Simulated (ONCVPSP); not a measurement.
# Pseudopotential generation for Mn: ONCV, PBEsol

Task: generate the file, and judge it by its errors in other configurations, its logarithmic derivatives, its ghosts and its cutoff.

The numbers are computed with ONCVPSP 4.0.1.1 (patched build) (PBEsol, scalar-relativistic, spin-unpolarised reference atom).

### Step 1. Settings

The settings as typed:

| Item | Value |
| --- | --- |
| element | manganese (Mn, Z = 25) |
| type | optimised norm-conserving Vanderbilt (ONCV) |
| frozen core | [Ne] |
| valence charge | 15 |
| reference configuration | 3s2 3p6 3d6 4s1 |
| partial waves | 3s+4s: rc 1.60 bohr, ncon 4, nbas 7, qcut 9.5 1/bohr, 2 projectors; 3p: rc 1.10 bohr, ncon 5, nbas 9, qcut 15 1/bohr, 2 projectors, debl 4 Ha; 3d: rc 1.15 bohr, ncon 4, nbas 9, qcut 15.5 1/bohr, 1 projector |
| local potential | polynomial inside 0.75 bohr (lpopt 5, dvloc0 2 Ha) |
| core correction | Teter function, fcfact 3, rcfact 1.65 |

The outer shells as boxes (Hund's rule for the drawing; the calculation is spin-unpolarised):

```
[Ne] core
3s [↑↓]
3p [↑↓][↑↓][↑↓]
3d [↑↓][↑ ][↑ ][↑ ][↑ ]
4s [↑ ]
```

An earlier all-electron run gives the scale for the radii.

All-electron outer shells of the reference configuration (PBEsol, scalar-relativistic, ld1.x):

```tsv
shell	level (eV)	outermost node (bohr)	outermost maximum (bohr)
2p	-625.04	–	0.19
3s	-81.38	0.34	0.74
3p	-50.36	0.31	0.75
4s	-4.14	1.06	2.63
3d	-3.39	–	0.77
4p	-0.89	1.18	3.79
```

### Step 2. The generation run

The input, Mn.dat:

```
# ATOM AND REFERENCE CONFIGURATION
# atsym  z   nc   nv     iexc    psfile
  Mn 25.00    3    4  -116133      upf
#
#   n    l    f
    1    0    2.00
    2    0    2.00
    2    1    6.00
    3    0    2.00
    3    1    6.00
    3    2    6.00
    4    0    1.00
#
# PSEUDOPOTENTIAL AND OPTIMIZATION
# lmax
    2
#
#   l,   rc,      ep,       ncon, nbas, qcut
    0    1.60    0.00    4    7    9.50
    1    1.10    0.00    5    9   15.00
    2    1.15    0.00    4    9   15.50
#
# LOCAL POTENTIAL
# lloc, lpopt,  rc(5),   dvloc0
    4    5    0.75    2.00
#
# VANDERBILT-KLEINMAN-BYLANDER PROJECTORs
# l, nproj, debl
    0    2    2.50
    1    2    4.00
    2    1    3.40
#
# MODEL CORE CHARGE
# icmod, fcfact, rcfact
    3    3.00    1.65
#
# LOG DERIVATIVE ANALYSIS
# epsh1, epsh2, depsh
   -4.00    5.00    0.02
#
# OUTPUT GRID
# rlmax, drl
    6.00    0.01
#
# TEST CONFIGURATIONS
# ncnf
    4
# nvcnf
#   n    l    f
    4
    3    0    2.00
    3    1    6.00
    3    2    5.00
    4    0    2.00
#
    4
    3    0    2.00
    3    1    6.00
    3    2    5.00
    4    0    1.00
#
    4
    3    0    2.00
    3    1    6.00
    3    2    5.00
    4    0    0.00
#
    4
    3    0    1.00
    3    1    6.00
    3    2    5.00
    4    0    2.00
#
```

Started as:

```console
oncvpsp.x < Mn.dat > Mn.out
```

What the program wrote to Mn.out (without the consistency checks and plot data):

```text
ONCVPSP  (Optimized Norm-Conservinng Vanderbilt PSeudopotential)
scalar-relativistic version 4.0.1.1, modified

#   n    l    f        energy (Ha)
    1    0    2.00    -2.3587349E+02
    2    0    2.00    -2.7133221E+01
    2    1    6.00    -2.2969811E+01
    3    0    2.00    -2.9906416E+00
    3    1    6.00    -1.8506674E+00
    3    2    6.00    -1.2463930E-01
    4    0    1.00    -1.5217728E-01

Reference configufation results
  iterations    36
  all-electron total energy (Ha)   -1.15717824D+03

Begin loop to  construct optimized pseudo wave functions
and semi-local pseudopoentials for all angular momenta

Calculating optimized projector #   1

 for l=   0

    Fraction of norm inside rc  0.973643
    Optimizing pswf for qcut=   9.49 a_B^-1,  ecut=  45.01 Ha
    Residual kinetic energy error=  3.58D-08 Ha

    Energy error per electron        Cutoff
         Ha          eV             Ha
         0.01000     0.27211        9.01
         0.00100     0.02721       22.75
         0.00010     0.00272       29.29
         0.00001     0.00027       34.45

Calculating optimized projector #   2

 for l=   0

    Fraction of norm inside rc  0.055038
    Optimizing pswf for qcut=   9.49 a_B^-1,  ecut=  45.01 Ha
    Residual kinetic energy error=  1.83D-08 Ha

    Energy error per electron        Cutoff
         Ha          eV             Ha
         0.01000     0.27211        5.90
         0.00100     0.02721       18.17
         0.00010     0.00272       27.15
         0.00001     0.00027       33.43

   Wellstate for l =  1  n =  5
     eigenvalue =   2.1493
     asymptotic potential =   2.6493
     half-point radius =  2.9801

Calculating optimized projector #   1

 for l=   1

    Fraction of norm inside rc  0.736143
    Optimizing pswf for qcut=  15.01 a_B^-1,  ecut= 112.63 Ha
    Residual kinetic energy error=  1.26D-07 Ha

    Energy error per electron        Cutoff
         Ha          eV             Ha
         0.01000     0.27211       39.19
         0.00100     0.02721       65.12
         0.00010     0.00272       81.39
         0.00001     0.00027       93.72

Calculating optimized projector #   2

 for l=   1

    Fraction of norm inside rc  0.048780
    Optimizing pswf for qcut=  15.01 a_B^-1,  ecut= 112.63 Ha
    Residual kinetic energy error=  2.56D-08 Ha

    Energy error per electron        Cutoff
         Ha          eV             Ha
         0.01000     0.27211       19.45
         0.00100     0.02721       50.62
         0.00010     0.00272       71.91
         0.00001     0.00027       86.57

Calculating optimized projector #   1

 for l=   2

    Fraction of norm inside rc  0.511317
    Optimizing pswf for qcut=  15.50 a_B^-1,  ecut= 120.16 Ha
    Residual kinetic energy error=  7.97D-06 Ha

    Energy error per electron        Cutoff
         Ha          eV             Ha
         0.01000     0.27211       61.67
         0.00100     0.02721       77.17
         0.00010     0.00272       90.04
         0.00001     0.00027      107.20

Construct Vanderbilt / Kleinmman-Bylander projectors

B matrix Hermiticity error, ll=   0
   1   2    2.1852E-04

  Orthonormal projector coefficients  1.4617E+01  2.0375E+00

B matrix Hermiticity error, ll=   1
   1   2   -4.5367E-04

  Orthonormal projector coefficients  1.0492E+01  1.0435E+00

Model core correction analysis
  based on d2Exc/dn_idn_j

d2excae - all-electron derivatives

   -4.120356D-02   -3.803636D-02   -2.470112D-02   -1.721126D-03
   -3.803663D-02   -3.623758D-02   -2.454074D-02   -2.147514D-03
   -2.470161D-02   -2.454102D-02   -2.224597D-02   -9.557627D-03
   -1.721012D-03   -2.147197D-03   -9.552067D-03   -3.519903D-02

d2excps - pseudofunction derivatives with no core correction

   -4.938822D-02   -3.937206D-02   -2.720970D-02   -2.290097D-03
   -3.937285D-02   -3.827334D-02   -2.726365D-02   -2.194589D-03
   -2.721038D-02   -2.726394D-02   -2.373361D-02   -9.656702D-03
   -2.290477D-03   -2.194270D-03   -9.651146D-03   -3.523050D-02

rms 2nd derivative error    2.561786E-03

rmatch, rhocmatch    0.4336   37.2303

Teter function model core charge with specified parameters

d2excps - pseudofunction derivatives with core correction

   -3.709219D-02   -3.475588D-02   -2.413554D-02   -1.597269D-03
   -3.475578D-02   -3.516758D-02   -2.502422D-02   -1.945877D-03
   -2.413573D-02   -2.502447D-02   -2.211108D-02   -9.493884D-03
   -1.597124D-03   -1.945545D-03   -9.488323D-03   -3.519164D-02

rms 2nd derivative error    1.597261E-03

Pseudoatom total energy -104.488445

Diagnostic tests using Vanderbilt-Kleinman-Bylander pseudopotentials
  1 or more projectors used as specified by nproj input data

   l    rcore       rmatch      e in        delta e   norm test  slope test

   0   1.6070064   1.6557986  -2.9906416   0.0000031   1.0001664   1.0001475
   0   1.6070064   1.6557986  -0.1521773   0.0000019   1.0000230   1.0000178

   1   1.1024142   1.1358859  -1.8506674  -0.0000162   1.0001393   1.0001733
   1   1.1024142   1.1358859   2.1493326   0.0000645   1.0004150   1.0004150

   2   1.1564548   1.1915673  -0.1246393   0.0000043   1.0000047   1.0000039

 Testing for bound ghosts
   n   l    E NL Schr. Eq   E Basis Diag.   E Cutoff

   1   0       -2.990639       -2.990630     73.83
   2   0       -0.152175       -0.077381     73.83

   2   1       -1.850684       -1.849892    325.14

   3   2       -0.124635       -0.096684    257.17

 Testing for highly-localized positive-energy ghosts
       l    <radius>/rc     E Basis Diag.   E Cutoff

Test configuration 0

   n   l     f        eae           eps        diff
   1   0  2.0000 -235.87348933
   2   0  2.0000  -27.13322061
   2   1  6.0000  -22.96981109
   3   0  2.0000   -2.99064162   -2.99063851    3.12D-06
   3   1  6.0000   -1.85066743   -1.85068366   -1.62D-05
   3   2  6.0000   -0.12463930   -0.12463504    4.26D-06
   4   0  1.0000   -0.15217728   -0.15217540    1.88D-06

    Total energies and differences
      AE_ref= -1.15717824D+03  AE_tst= -1.15717824D+03  dif=  0.00D+00
      PS_ref= -1.04488445D+02  PS_tst= -1.04488445D+02  dif= -6.25D-13
      PSP excitation error=  6.25D-13

Test configuration 1

   n   l     f        eae           eps        diff
   1   0  2.0000 -236.02738122
   2   0  2.0000  -27.30869210
   2   1  6.0000  -23.14321383
   3   0  2.0000   -3.14736793   -3.14833207   -9.64D-04
   3   1  6.0000   -2.00219575   -2.00263707   -4.41D-04
   3   2  5.0000   -0.24968332   -0.24949135    1.92D-04
   4   0  2.0000   -0.18833920   -0.18839360   -5.44D-05

    Total energies and differences
      AE_ref= -1.15717824D+03  AE_tst= -1.15716478D+03  dif=  1.35D-02
      PS_ref= -1.04488445D+02  PS_tst= -1.04475130D+02  dif=  1.33D-02
      PSP excitation error=  1.41D-04

Test configuration 2

   n   l     f        eae           eps        diff
   1   0  2.0000 -236.33228963
   2   0  2.0000  -27.60675663
   2   1  6.0000  -23.44185977
   3   0  2.0000   -3.44982443   -3.45070383   -8.79D-04
   3   1  6.0000   -2.30512070   -2.30550300   -3.82D-04
   3   2  5.0000   -0.54883277   -0.54873761    9.52D-05
   4   0  1.0000   -0.43651714   -0.43657731   -6.02D-05

    Total energies and differences
      AE_ref= -1.15717824D+03  AE_tst= -1.15685488D+03  dif=  3.23D-01
      PS_ref= -1.04488445D+02  PS_tst= -1.04165139D+02  dif=  3.23D-01
      PSP excitation error=  5.29D-05

Test configuration 3

   n   l     f        eae           eps        diff
   1   0  2.0000 -236.68849547
   2   0  2.0000  -27.95261735
   2   1  6.0000  -23.78859054
   3   0  2.0000   -3.80054274   -3.80149988   -9.57D-04
   3   1  6.0000   -2.65597507   -2.65633158   -3.57D-04
   3   2  5.0000   -0.89231028   -0.89240591   -9.56D-05

    Total energies and differences
      AE_ref= -1.15717824D+03  AE_tst= -1.15628482D+03  dif=  8.93D-01
      PS_ref= -1.04488445D+02  PS_tst= -1.03594974D+02  dif=  8.93D-01
      PSP excitation error= -5.39D-05

Test configuration 4

   n   l     f        eae           eps        diff
   1   0  2.0000 -236.76689125
   2   0  2.0000  -27.96956860
   2   1  6.0000  -23.81092556
   3   0  1.0000   -3.73170425   -3.74700412   -1.53D-02
   3   1  6.0000   -2.57736988   -2.58094894   -3.58D-03
   3   2  5.0000   -0.78373548   -0.78687863   -3.14D-03
   4   0  2.0000   -0.50420017   -0.50453298   -3.33D-04

    Total energies and differences
      AE_ref= -1.15717824D+03  AE_tst= -1.15373701D+03  dif=  3.44D+00
      PS_ref= -1.04488445D+02  PS_tst= -1.01039181D+02  dif=  3.45D+00
      PSP excitation error= -8.04D-03
```

It took 5.6 s on 1 thread of Neoverse-N1, shared host.

Partial waves on a coarse radial grid (AE all-electron, PS pseudo):

| r (bohr) | 3s AE | 3s PS | 3p AE | 3p PS |
| --- | --- | --- | --- | --- |
| 0.080 | -0.0047 | 0.1804 | -0.4134 | 0.0276 |
| 0.160 | -0.5902 | 0.3570 | -0.5798 | 0.1103 |
| 0.240 | -0.5439 | 0.5256 | -0.3527 | 0.2453 |
| 0.320 | -0.1395 | 0.6813 | 0.0366 | 0.4225 |
| 0.400 | 0.3323 | 0.8187 | 0.4230 | 0.6209 |
| 0.480 | 0.7272 | 0.9325 | 0.7330 | 0.8123 |
| 0.560 | 0.9988 | 1.0178 | 0.9467 | 0.9694 |
| 0.640 | 1.1499 | 1.0713 | 1.0706 | 1.0739 |
| 0.720 | 1.2039 | 1.0917 | 1.1217 | 1.1215 |
| 0.800 | 1.1880 | 1.0804 | 1.1191 | 1.1192 |
| 0.880 | 1.1264 | 1.0410 | 1.0797 | 1.0798 |
| 0.960 | 1.0383 | 0.9788 | 1.0170 | 1.0170 |
| 1.040 | 0.9373 | 0.9004 | 0.9412 | 0.9411 |
| 1.120 | 0.8330 | 0.8126 | 0.8595 | 0.8594 |
| 1.200 | 0.7314 | 0.7215 | 0.7769 | 0.7768 |
| 1.280 | 0.6360 | 0.6319 | 0.6966 | 0.6965 |
| 1.360 | 0.5489 | 0.5475 | 0.6205 | 0.6205 |
| 1.440 | 0.4708 | 0.4704 | 0.5500 | 0.5499 |
| 1.520 | 0.4017 | 0.4017 | 0.4854 | 0.4853 |
| 1.600 | 0.3414 | 0.3413 | 0.4269 | 0.4268 |
| 1.680 | 0.2891 | 0.2890 | 0.3743 | 0.3743 |
| 1.760 | 0.2440 | 0.2440 | 0.3275 | 0.3274 |
| 1.840 | 0.2055 | 0.2054 | 0.2859 | 0.2859 |
| 1.920 | 0.1727 | 0.1726 | 0.2492 | 0.2492 |
| 2.000 | 0.1448 | 0.1448 | 0.2169 | 0.2169 |
| 2.080 | 0.1213 | 0.1212 | 0.1885 | 0.1885 |

Densities times 4π (e/bohr³); a dash where the program caps the true core:

| r (bohr) | pseudo valence | true core | model core |
| --- | --- | --- | --- |
| 0.080 | 11.25 | – | 107.4 |
| 0.240 | 19.66 | – | 77.95 |
| 0.400 | 34.17 | 60.47 | 40.24 |
| 0.560 | 37.29 | 5.795 | 14.02 |
| 0.720 | 28.03 | 0.5207 | 2.945 |
| 0.880 | 17.3 | 0.04592 | 0.2748 |
| 1.040 | 9.864 | 0.004076 | 0.001696 |
| 1.200 | 5.477 | 0.0003667 | 0.002333 |
| 1.360 | 3.06 | 3.333e-05 | 0.0002155 |
| 1.520 | 1.768 | 3.123e-06 | 8.623e-05 |
| 1.680 | 1.073 | 3.288e-07 | 3.787e-05 |
| 1.840 | 0.6871 | 0 | 4.022e-06 |
| 2.000 | 0.4642 | 0 | 7.829e-06 |

### Step 3. The configuration tests of the same run

The tests as a table, with energies relative to 3s2 3p6 3d6 4s1.

```tsv
valence configuration	charge	ΔE all-electron (eV)	error AE − PS (meV)
3s2 3p6 3d5 4s2	0	0.366	+3.8
3s2 3p6 3d5 4s1	+1	8.799	+1.4
3s2 3p6 3d5 4s0	+2	24.311	-1.5
3s1 3p6 3d5 4s2	+1	93.640	-219
```

### Step 4. Logarithmic derivatives

Taken from the files of the generation run. The phase is arctan(r·R′/R) of the radial function R, unwrapped, with energies in Ha. A pole is an energy at which the radial function vanishes at the test radius. The pseudo phase is shifted by a multiple of π to meet the all-electron one at the reference energy. Levels narrower than the energy grid can be missing from the poles. The last column is the largest difference on the grid between −0.5 and +0.5 Ha.

| channel | radius (bohr) | reference (Ha) | poles AE | poles PS | window around the reference with phases within 0.05 rad (Ha) | largest difference near zero (rad) |
| --- | --- | --- | --- | --- | --- | --- |
| s | 1.63 | -0.15 | -2.75 | -2.75 | the whole range | 0.000 |
| p | 1.12 | -1.85 | 0.51 | 0.51 | the whole range | 0.000 |
| d | 1.17 | -0.12 | 1.75 | 1.78 | below 4.2 | 0.001 |

Phases (rad) along the scan:

| E (Ha) | d AE | d PS | s AE | s PS |
| --- | --- | --- | --- | --- |
| -3.98 | 1.104 | 1.105 | 1.087 | 1.087 |
| -3.50 | 1.049 | 1.051 | 0.643 | 0.643 |
| -3.02 | 0.974 | 0.976 | -1.298 | -1.298 |
| -2.54 | 0.864 | 0.867 | -1.669 | -1.669 |
| -2.06 | 0.692 | 0.696 | -1.792 | -1.792 |
| -1.58 | 0.404 | 0.408 | -1.882 | -1.883 |
| -1.10 | -0.061 | -0.058 | -1.980 | -1.980 |
| -0.62 | -0.602 | -0.601 | -2.113 | -2.113 |
| -0.14 | -0.998 | -0.998 | -2.329 | -2.329 |
| 0.34 | -1.238 | -1.238 | -2.725 | -2.725 |
| 0.82 | -1.389 | -1.388 | -3.350 | -3.351 |
| 1.30 | -1.495 | -1.492 | -3.894 | -3.896 |
| 1.78 | -1.576 | -1.571 | -4.198 | -4.200 |
| 2.26 | -1.646 | -1.637 | -4.365 | -4.367 |
| 2.74 | -1.711 | -1.698 | -4.468 | -4.470 |
| 3.22 | -1.777 | -1.758 | -4.537 | -4.540 |
| 3.70 | -1.852 | -1.823 | -4.588 | -4.591 |
| 4.18 | -1.943 | -1.897 | -4.628 | -4.631 |
| 4.66 | -2.066 | -1.990 | -4.660 | -4.665 |

### Step 5. Convergence and ghost test

Read off the output, the cutoffs (Ha) at which the residual kinetic energy of the hardest occupied pseudo-wave falls to 1 and 0.1 mHa per electron: 77 Ha and 90 Ha.

The program's own ghost test: no bound ghost flagged; no localised positive-energy state flagged.

Cutoff (Ha) at which the first wave of each channel reaches a given error (Ha per electron):

| error | s | p | d |
| --- | --- | --- | --- |
| 1.0e-02 | 9.0 | 39.2 | 61.7 |
| 3.2e-03 | 18.3 | 54.6 | 69.9 |
| 1.0e-03 | 22.7 | 65.1 | 77.2 |
| 3.2e-04 | 26.2 | 73.8 | 83.8 |
| 1.0e-04 | 29.3 | 81.4 | 90.0 |
| 3.2e-05 | 32.1 | 88.0 | 96.5 |
| 1.0e-05 | 34.5 | 93.7 | 107.2 |

### Step 6. Summary of results

```
                                                quantity                          value
  cutoffs for 1 and 0.1 mHa per electron, occupied waves                77 Ha and 90 Ha
                                            bound ghosts                     none found
                                          GHOST(+) flags             none at low energy
                            largest test error (AE − PS)  -219 meV, for 3s1 3p6 3d5 4s2
largest phase difference near zero energy, channels read                      0.001 rad
 rms error of d²Exc/dn², without and with the model core              2.56 and 1.60 mHa
```

In words: The worst unpolarised test, 3s1 3p6 3d5 4s2, is off by 219 meV on 93.6 eV; by total energies transferability rates as fair for so large an energy. That test lies far up in energy; among those under 40 eV, nearer to bonding, the largest error is 3.8 meV. By its cutoff, 77 Ha for the looser tolerance, it is very hard. At the looser tolerance the 3d wave is the slowest; 3p needs 65 Ha. No bound ghost shows below the valence levels. Near zero energy the phases of the channels with partial waves agree within 0.001 rad. These are tests on the free atom; a crystal test is still owed.
